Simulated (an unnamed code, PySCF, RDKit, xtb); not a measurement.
# [GeAsH2]+: from the formula to a structure

Given the formula [GeAsH2]+ (charge +1) and nothing else, which arrangement of the atoms is the most stable in the gas at 298.15 K, and what are its properties?

Plan: many cheap relaxations first (GFN2-xTB), then density-functional screening, relaxation at PBE0-D3(BJ)/pcseg-1, vibrations and a final energy. The numbers are computed, not measured.

7 further runs of the same task are left out: 7 set aside as unsound or not needed.

## Step 1: Drawing up candidates

All bonding patterns within simple valence rules are listed by program: one Lewis structure each, at most two rings and one unusual centre or charged pair. O–O, O–halogen and N–halogen bonds and N–N–N chains are not drawn. That gives 3 candidates.

```csv
label,SMILES,spin
c265,[GeH]#[AsH+],singlet
c374,[Ge]=[AsH2+],triplet
c727,[Ge]=[AsH2+],singlet
```

Candidates are built by distance geometry, with a force field where one applies, in up to four conformers (letters a to d). 16 starts with atoms placed at random are added, to find patterns that the rules miss.

## Step 2: Cheap relaxation of all starts

All 20 starts are relaxed the same way. One of them, c175 (atoms placed at random), in full:

Input file start.xyz:

```xyz
4
c175
As    -0.811950     1.447710    -0.695700
Ge    -0.672290    -0.603160    -0.125120
H      0.693840     0.087150    -0.442980
H     -0.502520    -1.640970     0.807350
```

The run is started by

```
$ xtb start.xyz --gfn 2 --opt --chrg 1
```

The program printed, shortened:

```text
* xtb version 6.7.1
[...]
          :  # basis functions                  22          :
[...]
          :  # electrons                        10          :
[...]
          :  Hamiltonian                  GFN2-xTB          :
[...]
          :  net charge                          1          :
          :  unpaired electrons                  0          :
[...]
   *** convergence criteria satisfied after 16 iterations ***
[...]
   *** GEOMETRY OPTIMIZATION CONVERGED AFTER 14 ITERATIONS ***
[...]
   *** convergence criteria satisfied after 3 iterations ***
[...]
         ::                     SUMMARY                     ::
         :::::::::::::::::::::::::::::::::::::::::::::::::::::
         :: total energy              -4.829574612839 Eh    ::
         :: gradient norm              0.000220910017 Eh/a0 ::
         :: HOMO-LUMO gap              1.810663652667 eV    ::
         ::.................................................::
         :: SCC energy                -4.845124757454 Eh    ::
         :: -> isotropic ES            0.078336678895 Eh    ::
         :: -> anisotropic ES         -0.008291007022 Eh    ::
         :: -> anisotropic XC          0.000024059574 Eh    ::
         :: -> dispersion             -0.001510538089 Eh    ::
         :: repulsion energy           0.015550144616 Eh    ::
         :: add. restraining           0.000000000000 Eh    ::
         :: total charge               1.000000000000 e     ::
         :::::::::::::::::::::::::::::::::::::::::::::::::::::
[...]
         5        2.0000           -0.5798651             -15.7789 (HOMO)
         6                         -0.5133245             -13.9683 (LUMO)
[...]
     #   Z          covCN         q      C6AA      α(0)
     1  33 As       1.922     0.344   221.625    27.923
     2  32 Ge       1.845     0.353   246.827    32.824
     3   1 H        0.970     0.136     1.483     1.903
     4   1 H        0.893     0.167     1.286     1.775
[...]
     #   Z sym  total        # sym  WBO       # sym  WBO       # sym  WBO
 ---------------------------------------------------------------------------
     1  33 As   2.739 --     2 Ge   1.655     3 H    0.817     4 H    0.267
     2  32 Ge   2.524 --     1 As   1.655     4 H    0.705     3 H    0.164
     3   1 H    0.981 --     1 As   0.817     2 Ge   0.164
     4   1 H    0.972 --     2 Ge   0.705     1 As   0.267
 ---------------------------------------------------------------------------
[...]
molecular dipole:
                 x           y           z       tot (Debye)
 q only:       -0.905      -0.106      -0.268
   full:       -0.974      -0.880       0.124       3.351
molecular quadrupole (traceless):
[...]
          | TOTAL ENERGY               -4.829574612839 Eh   |
          | GRADIENT NORM               0.000220910017 Eh/α |
          | HOMO-LUMO GAP               1.810663652667 eV   |
           -------------------------------------------------
[...]
```

## Step 3: Distinct minima at GFN2-xTB

20 of the 20 relaxations converged; 17 ended on a minimum already found. 3 distinct structures remain:

```csv
label,start,SMILES after,spin,energy (kcal/mol)
c707,random and drawn,[Ge][AsH2] ‡,singlet,0.0
c175,random and drawn,[GeH]#[AsH+],singlet,18.8
c374a,drawn,[Ge][AsH2] ‡,triplet,44.1
```

‡ marks the bonded skeleton alone, with all bonds drawn single: no Lewis structure was assigned that passes a check against the bond lengths.

GFN2-xTB has no spin polarisation, so it can't rank spin states and is rough for open shells.

## Step 4: Second filter: single points

A choice of the minima (the low ones first, few conformers of a pattern, up to a cap) and the lowest that fell apart get a single point at r2SCAN-D4/def2-SVP on the tight-binding geometry, and one at HF/STO-3G for comparison. The lowest singlets are also tried as triplets at the same geometry (label ending in t). The first, c707:

Input file input.yaml:

```yaml
crystal:
  periodic: [false, false, false]
  atoms:
    - {symbol: As, position_ang: [-0.294217, 0.180248, 0.648275]}
    - {symbol: Ge, position_ang: [-0.830583, -2.161758, 0.515700]}
    - {symbol: H, position_ang: [1.060475, -0.387326, 0.209236]}
    - {symbol: H, position_ang: [-0.773654, 0.090596, -0.805171]}
basis:
  gaussian: {orbitals: def2-SVP}
hamiltonian: {xc: r2scan, dispersion: d4}
total_charge: 1
output: {orbitals: {seedname: orbitals}}
scf: {lower_state_search: "off"}
```

The run is started by

```
$ dft run input.yaml --threads 1 --pin off --max-ram 2610MiB --events-out events.jsonl --progress --plain --runs-dir runs
```

The program printed, shortened:

```text
Warning: RAYON_NUM_THREADS=1 ignored (pool sized by the plan → 1); use --threads N
Functional definition: r2SCAN
  name "r2SCAN"
[...]
830 factors; their error is unknown
[...]
mean field -117368.45871666 eV, -4313.2113026386 hartree, gradient 5.1e-6 eV, S^2 0.000000; 0 other end points of the search recorded, 0 dependent functions left out
reference -117368.45872461 eV, -4313.2113029308 hartree; 33, 33 occupied and 41, 41 virtual orbitals, 830 factors
Total energy: -117368.47269348 eV, -4313.2118162774 hartree
Checks for a lower state left out: stability, starts, cluster_reference, orbital_swaps, neighbouring_geometries, increment
```

Run time: 0.9 s. Hardware: 1 thread of Intel Xeon 6975P-C (Granite Rapids), shared host.

Relative energies in kcal/mol, each column from its lowest structure that stays in one piece:

```csv
label,SMILES,spin,GFN2-xTB,HF/STO-3G,r2SCAN-D4/def2-SVP
c707,[Ge][AsH2] ‡,singlet,0.0,0.0,0.0
c175,[GeH]#[AsH+],singlet,18.8,25.0,16.3
c374a,[Ge][AsH2] ‡,triplet,44.1,7.2,27.4
c175t,[GeH]#[AsH+],triplet,–,–,47.2
```

‡ marks the bonded skeleton alone, with all bonds drawn single: no Lewis structure was assigned that passes a check against the bond lengths.

## Step 5: Third filter: density-functional geometries

3 candidates are relaxed at PBE0-D3(BJ)/pcseg-1 (chosen among the lowest in one piece, with other spins of them). The first, c707:

Changes to input.yaml since step 4:

```diff
@@ -8,6 +8,14 @@
 basis:
-  gaussian: {orbitals: def2-SVP}
-hamiltonian: {xc: r2scan, dispersion: d4}
+  gaussian:
+    orbitals: pcseg-1.json
 total_charge: 1
-output: {orbitals: {seedname: orbitals}}
-scf: {lower_state_search: "off"}
+magnetization:
+  spin_polarized: false
+  initial_magnetization: 0
+hamiltonian:
+  xc: pbe0
+  dispersion: d3bj
+scf:
+  lower_state_search: "off"
+relax:
+  f_tol: 0.003
```

The basis set pcseg-1 is read from a file made from the Basis Set Exchange's data (not shown).

The run is started by

```
$ dft run input.yaml --threads 1 --pin off --max-ram 2610MiB --events-out events.jsonl --progress --plain --runs-dir runs
```

The program printed, shortened:

```text
Warning: RAYON_NUM_THREADS=1 ignored (pool sized by the plan → 1); use --threads N
[...]
Functional definition: PBE0
  name "PBE0"
[...]
634 factors; integrals over basis functions are off by at most 4.1e-4 eV
[...]
mean field -117355.51785086 eV, -4312.7357345921 hartree, gradient 1.2e-6 eV, S^2 0.000000; 0 other end points of the search recorded, 0 dependent functions left out
[...]
reference -117355.51787061 eV, -4312.7357353179 hartree; 33, 33 occupied and 31, 31 virtual orbitals, 634 factors
relax step   1: F+E_penalty+E_count = -117355.59642727 eV  Δ(F+E_penalty+E_count) = +0.000e0 eV  max|allowed force component| = 2.426e-1 eV/Å  Δτ_max = 0.0000 Å  (15 SCF iters, accepted)
[...]
relax step   3: F+E_penalty+E_count = -117355.60639323 eV  Δ(F+E_penalty+E_count) = -3.619e-3 eV  max|allowed force component| = 6.552e-2 eV/Å  Δτ_max = 0.0203 Å  (21 SCF iters, accepted)
[...]
relax step   8: F+E_penalty+E_count = -117355.61399299 eV  Δ(F+E_penalty+E_count) = -6.070e-4 eV  max|allowed force component| = 6.372e-3 eV/Å  Δτ_max = 0.0093 Å  (20 SCF iters, accepted)
[...]
relax step   9: F+E_penalty+E_count = -117355.61415180 eV  Δ(F+E_penalty+E_count) = -1.588e-4 eV  max|allowed force component| = 9.459e-4 eV/Å  Δτ_max = 0.0174 Å  (20 SCF iters, accepted)
Total energy: -117355.61417167 eV, -4312.7392743166 hartree
Atom 0 at    -0.281832     0.277174     0.671566 Å, force    -0.000072    -0.000548    -0.000227 eV/Å
Atom 1 at    -0.748091    -2.042179     0.422500 Å, force     0.000320     0.000946    -0.000132 eV/Å
Atom 2 at     1.015126    -0.495964     0.245266 Å, force     0.000612    -0.000401     0.000562 eV/Å
Atom 3 at    -0.823182    -0.017270    -0.771292 Å, force    -0.000860     0.000003    -0.000203 eV/Å
Dipole moment:    -0.071088    -0.450241    -0.083467 e Å
Checks for a lower state left out: stability, starts, cluster_reference, orbital_swaps, neighbouring_geometries, increment
```

Wall time 9 s (1 thread of Intel Xeon 6975P-C (Granite Rapids), shared host).

Energy change by step (eV): 0.0000, -0.0063, -0.0100, -0.0114, -0.0149, -0.0170, -0.0161, -0.0176, -0.0177.

After the run. Bond lengths: As1–Ge2 2.379 Å, As1–H3 1.569 Å, As1–H4 1.569 Å. Angles: Ge2–As1–H3 69.7°, Ge2–As1–H4 69.7°, H3–As1–H4 86.7°.

## Step 6: After refinement

```csv
label,spin,r2SCAN-D4/def2-SVP (kcal/mol),"PBE0-D3(BJ)/pcseg-1, relaxed (kcal/mol)",time
c707,singlet,0.0,0.0,9 s
c175,singlet,16.3,17.0,8.7 s
c374a,triplet,27.4,26.4,26 s
```

c707: Bond lengths: As1–Ge2 2.379 Å, As1–H3 1.569 Å, As1–H4 1.569 Å. Angles: Ge2–As1–H3 69.7°, Ge2–As1–H4 69.7°, H3–As1–H4 86.7°.

c175: Bond lengths: As1–Ge2 2.176 Å, As1–H3 1.604 Å, Ge2–H4 1.531 Å. Angles: As1–Ge2–H4 168.9°, Ge2–As1–H3 64.3°.

c374a: Bond lengths: As1–Ge2 2.571 Å, As1–H3 1.511 Å, As1–H4 1.511 Å. Angles: Ge2–As1–H3 124.4°, Ge2–As1–H4 124.4°, H3–As1–H4 102.7°.

## Step 7: Harmonic analysis of the finalists

The lowest few in one piece go on as finalists. Harmonic vibrations at PBE0-D3(BJ)/pcseg-1 test each finalist and give the zero-point energy and the thermal terms. The first, c707:

Input file input.yaml:

```yaml
crystal:
  periodic: [false, false, false]
  atoms:
    - {symbol: As, position_ang: [-0.281832, 0.277174, 0.671566]}
    - {symbol: Ge, position_ang: [-0.748091, -2.042179, 0.422500]}
    - {symbol: H, position_ang: [1.015126, -0.495964, 0.245266]}
    - {symbol: H, position_ang: [-0.823182, -0.017270, -0.771292]}
basis:
  gaussian:
    orbitals: pcseg-1.json
scf:
  lower_state_search: "off"
phonons: {}
total_charge: 1
hamiltonian:
  xc: pbe0
  dispersion: d3bj
```

The basis set pcseg-1 is read from a file made from the Basis Set Exchange's data (not shown).

The run is started by

```
$ dft run input.yaml --threads 1 --pin off --max-ram 2610MiB --events-out events.jsonl --progress --plain --runs-dir runs
```

The program printed, shortened:

```text
Warning: RAYON_NUM_THREADS=1 ignored (pool sized by the plan → 1); use --threads N
[... 2 set-up lines as earlier in the session ...]
[...]
634 factors; integrals over basis functions are off by at most 4.2e-4 eV
[...]
mean field -117355.53501139 eV, -4312.7363652300 hartree, gradient 1.1e-6 eV, S^2 0.000000; 0 other end points of the search recorded, 0 dependent functions left out
[...]
reference -117355.53503128 eV, -4312.7363659609 hartree; 33, 33 occupied and 31, 31 virtual orbitals, 634 factors
[...]
634 factors; integrals over basis functions are off by at most 4.2e-4 eV
mean field -117355.53497474 eV, -4312.7363638829 hartree, gradient 1.9e-6 eV, S^2 0.000000; 0 other end points of the search recorded, 0 dependent functions left out
[...]
reference -117355.53499463 eV, -4312.7363646138 hartree; 33, 33 occupied and 31, 31 virtual orbitals, 634 factors
[...]
634 factors; integrals over basis functions are off by at most 4.2e-4 eV
[...]
mean field -117355.53497183 eV, -4312.7363637760 hartree, gradient 1.2e-6 eV, S^2 0.000000; 0 other end points of the search recorded, 0 dependent functions left out
[...]
reference -117355.53499172 eV, -4312.7363645070 hartree; 33, 33 occupied and 31, 31 virtual orbitals, 634 factors
Total energy: -117355.61416909 eV, -4312.7392742218 hartree
Atom 0 at    -0.281832     0.277174     0.671566 Å, force    -0.000072    -0.000574    -0.000244 eV/Å
Atom 1 at    -0.748091    -2.042179     0.422500 Å, force     0.000327     0.000970    -0.000132 eV/Å
Atom 2 at     1.015126    -0.495964     0.245266 Å, force     0.000610    -0.000401     0.000570 eV/Å
Atom 3 at    -0.823182    -0.017270    -0.771292 Å, force    -0.000865     0.000005    -0.000194 eV/Å
Dipole moment:    -0.071088    -0.450241    -0.083468 e Å
Vibrations: 197.24 328.12 341.81 967.37 2005.69 2007.71 cm⁻¹, zero-point energy 0.362526 eV
Checks for a lower state left out: stability, starts, cluster_reference, orbital_swaps, neighbouring_geometries, increment
```

Run time: 21 s. Hardware: 1 thread of Intel Xeon 6975P-C (Granite Rapids), shared host.

## Step 8: Thermal terms of the finalists

At 298.15 K and 1 atm, ideal gas, rigid rotor and harmonic oscillator:

```csv
label,SMILES,spin,point group,lowest mode (cm⁻¹),zero-point (kcal/mol),G − E (kcal/mol)
c707,[Ge][AsH2] ‡,singlet,Cs,197,8.4,-9.1
c175,[GeH]#[AsH+],singlet,Cs,288,8.1,-8.9
c374a,[Ge][AsH2] ‡,triplet,Cs,121,8.8,-9.6
```

‡ marks the bonded skeleton alone, with all bonds drawn single: no Lewis structure was assigned that passes a check against the bond lengths.

## Step 9: Energies at the top level

Each finalist gets a single point at CCSD(T)/def2-TZVPP.

c707, CCSD(T)/def2-TZVPP:

Input file input.yaml:

```yaml
basis:
  gaussian: {orbitals: def2-TZVPP}
crystal:
  periodic: [false, false, false]
  atoms:
    - {symbol: As, position_ang: [-0.281832, 0.277174, 0.671566]}
    - {symbol: Ge, position_ang: [-0.748091, -2.042179, 0.422500]}
    - {symbol: H, position_ang: [1.015126, -0.495964, 0.245266]}
    - {symbol: H, position_ang: [-0.823182, -0.017270, -0.771292]}
total_charge: 1
magnetization: {spin_polarized: false}
correlation: {method: ccsd_t, frozen_orbitals: {As: 9, Ge: 9, H: 0}}
```

The run is started by

```
$ dft run input.yaml --threads 1 --pin off --max-ram 2610MiB --events-out events.jsonl --progress --plain --runs-dir runs
```

The program printed, shortened:

```text
Warning: RAYON_NUM_THREADS=1 ignored (pool sized by the plan → 1); use --threads N
Functional definition: HF
  name "HF"
[...]
791 factors; integrals over basis functions are off by at most 1.1e-3 eV
[...]
mean field -117293.10104145 eV, -4310.4419591540 hartree, gradient 2.7e-6 eV, S^2 0.000000; 0 other end points of the search recorded, 0 dependent functions left out
18 core orbitals not correlated: weight in the atoms' cores, before any rotation towards them, 1.000 or more for the frozen orbitals, at most 0.000 for the correlated occupied ones
reference -117293.10104145 eV, -4310.4419591540 hartree; 15, 15 occupied and 91, 91 virtual orbitals, 791 factors
second order -12.90501074 eV of doubles, -0.00000000 eV of singles
cycle   1  -12.75039875 eV  change    1.5e-1 eV  update   9.8e-2
[...]
cycle  11  -13.27089848 eV  change   -3.0e-5 eV  update   1.7e-5
perturbative correction -0.55520983 eV, -0.0204035849 hartree
Total energy: -117306.92714977 eV, -4310.9500592628 hartree
```

Wall time 9.9 s (1 thread of Intel Xeon 6975P-C (Granite Rapids), shared host); peak memory 0.57 GiB.

## Step 10: c175 at CCSD(T)/def2-TZVPP

Input file input.yaml:

```yaml
crystal:
  periodic: [false, false, false]
  atoms:
    - {symbol: As, position_ang: [-0.612298, 1.344038, -0.801199]}
    - {symbol: Ge, position_ang: [-0.794527, -0.588079, 0.182967]}
    - {symbol: H, position_ang: [0.746646, 0.502441, -0.664643]}
    - {symbol: H, position_ang: [-0.632742, -1.967671, 0.826425]}
basis:
  gaussian:
    orbitals: def2-TZVPP
total_charge: 1
correlation:
  method: ccsd_t
  frozen_orbitals: {As: 9, Ge: 9, H: 0}
```

The run is started by

```
$ dft run input.yaml --threads 1 --pin off --max-ram 2610MiB --events-out events.jsonl --progress --plain --runs-dir runs
```

The program printed, shortened:

```text
Warning: RAYON_NUM_THREADS=1 ignored (pool sized by the plan → 1); use --threads N
[... 2 set-up lines as earlier in the session ...]
[...]
795 factors; integrals over basis functions are off by at most 8.8e-4 eV
[...]
mean field -117292.13720414 eV, -4310.4065387860 hartree, gradient 2.2e-6 eV, S^2 0.000000; 0 other end points of the search recorded, 0 dependent functions left out; unrestricted orbitals would lower it
18 core orbitals not correlated: weight in the atoms' cores, before any rotation towards them, 1.000 or more for the frozen orbitals, at most 0.000 for the correlated occupied ones
reference -117292.13720414 eV, -4310.4065387860 hartree; 15, 15 occupied and 91, 91 virtual orbitals, 795 factors
second order -13.37643314 eV of doubles, -0.00000000 eV of singles
cycle   1  -12.99433493 eV  change    3.8e-1 eV  update   1.1e-1
[...]
cycle  10  -13.55909416 eV  change    2.1e-5 eV  update   1.3e-5
perturbative correction -0.64845959 eV, -0.0238304503 hartree
Total energy: -117306.34475788 eV, -4310.9286567559 hartree
```

Run time: 10 s. Hardware: 1 thread of Intel Xeon 6975P-C (Granite Rapids), shared host; peak memory 0.57 GiB.

For c175 the log finds that unrestricted Hartree-Fock orbitals lie lower, a sign to watch the closed-shell reference there.

## Step 11: Free energies and the winner

Energies in kcal/mol from c707; G adds the thermal terms to the CCSD(T)/def2-TZVPP energy. The columns left of the relaxed level are at the tight-binding geometries.

```csv
label,SMILES,spin,HF/STO-3G,r2SCAN-D4/def2-SVP,PBE0-D3(BJ)/pcseg-1,HF/def2-TZVPP,MP2/def2-TZVPP,CCSD(T)/def2-TZVPP,G,share at equilibrium,T1
c707,[Ge][AsH2] ‡,singlet,0.0,0.0,0.0,0.0,0.0,0.0,0.0,100.0 %,0.014
c175,[GeH]#[AsH+],singlet,25.0,16.3,17.0,22.2,11.4,13.4,13.6,< 0.1 %,0.015
c374a,[Ge][AsH2] ‡,triplet,7.2,27.4,26.4,5.7,30.4,29.1,28.5,< 0.1 %,0.015
```

‡ marks the bonded skeleton alone, with all bonds drawn single: no Lewis structure was assigned that passes a check against the bond lengths.

Lowest found: c707, `[Ge][AsH2]` ‡, a singlet of point group Cs. Bond lengths: As1–Ge2 2.379 Å, As1–H3 1.569 Å, As1–H4 1.569 Å. Angles: Ge2–As1–H3 69.7°, Ge2–As1–H4 69.7°, H3–As1–H4 86.7°.

```xyz
4

As   -0.2818    0.2772    0.6716
Ge   -0.7481   -2.0422    0.4225
H     1.0151   -0.4960    0.2453
H    -0.8232   -0.0173   -0.7713
```

‡ marks the bonded skeleton alone, with all bonds drawn single: no Lewis structure was assigned that passes a check against the bond lengths.

## Step 12: Density, orbitals and dipole (PBE0/def2-TZVPD)

Input file input.yaml:

```yaml
crystal:
  periodic: [false, false, false]
  atoms:
    - {symbol: As, position_ang: [-0.281832, 0.277174, 0.671566]}
    - {symbol: Ge, position_ang: [-0.748091, -2.042179, 0.422500]}
    - {symbol: H, position_ang: [1.015126, -0.495964, 0.245266]}
    - {symbol: H, position_ang: [-0.823182, -0.017270, -0.771292]}
basis:
  gaussian:
    orbitals: def2-TZVPD
total_charge: 1
hamiltonian:
  xc: pbe0
output: {forces: true, orbitals: {seedname: orbitals}}
```

The run is started by

```
$ dft run input.yaml --threads 1 --pin off --max-ram 2610MiB --events-out events.jsonl --progress --plain --runs-dir runs
```

The program printed, shortened:

```text
Warning: RAYON_NUM_THREADS=1 ignored (pool sized by the plan → 1); use --threads N
[... 2 set-up lines as earlier in the session ...]
[...]
965 factors; their error is unknown
[...]
mean field -117369.07441052 eV, -4313.2339289705 hartree, gradient 2.3e-5 eV, S^2 0.000000; 0 other end points of the search recorded, 0 dependent functions left out
[...]
reference -117369.07443259 eV, -4313.2339297818 hartree; 33, 33 occupied and 93, 93 virtual orbitals, 965 factors
Total energy: -117369.07443259 eV, -4313.2339297818 hartree
Atom 0 at    -0.281832     0.277174     0.671566 Å, force    -0.013151    -0.140070    -0.042282 eV/Å
Atom 1 at    -0.748091    -2.042179     0.422500 Å, force     0.073190     0.225821    -0.026010 eV/Å
Atom 2 at     1.015126    -0.495964     0.245266 Å, force    -0.091331    -0.026920     0.000216 eV/Å
Atom 3 at    -0.823182    -0.017270    -0.771292 Å, force     0.031291    -0.058831     0.068076 eV/Å
Dipole moment:    -0.078706    -0.422923    -0.056828 e Å
```

Wall time 2.6 s (1 thread of Intel Xeon 6975P-C (Granite Rapids), shared host).

[end of part 1 of 2]
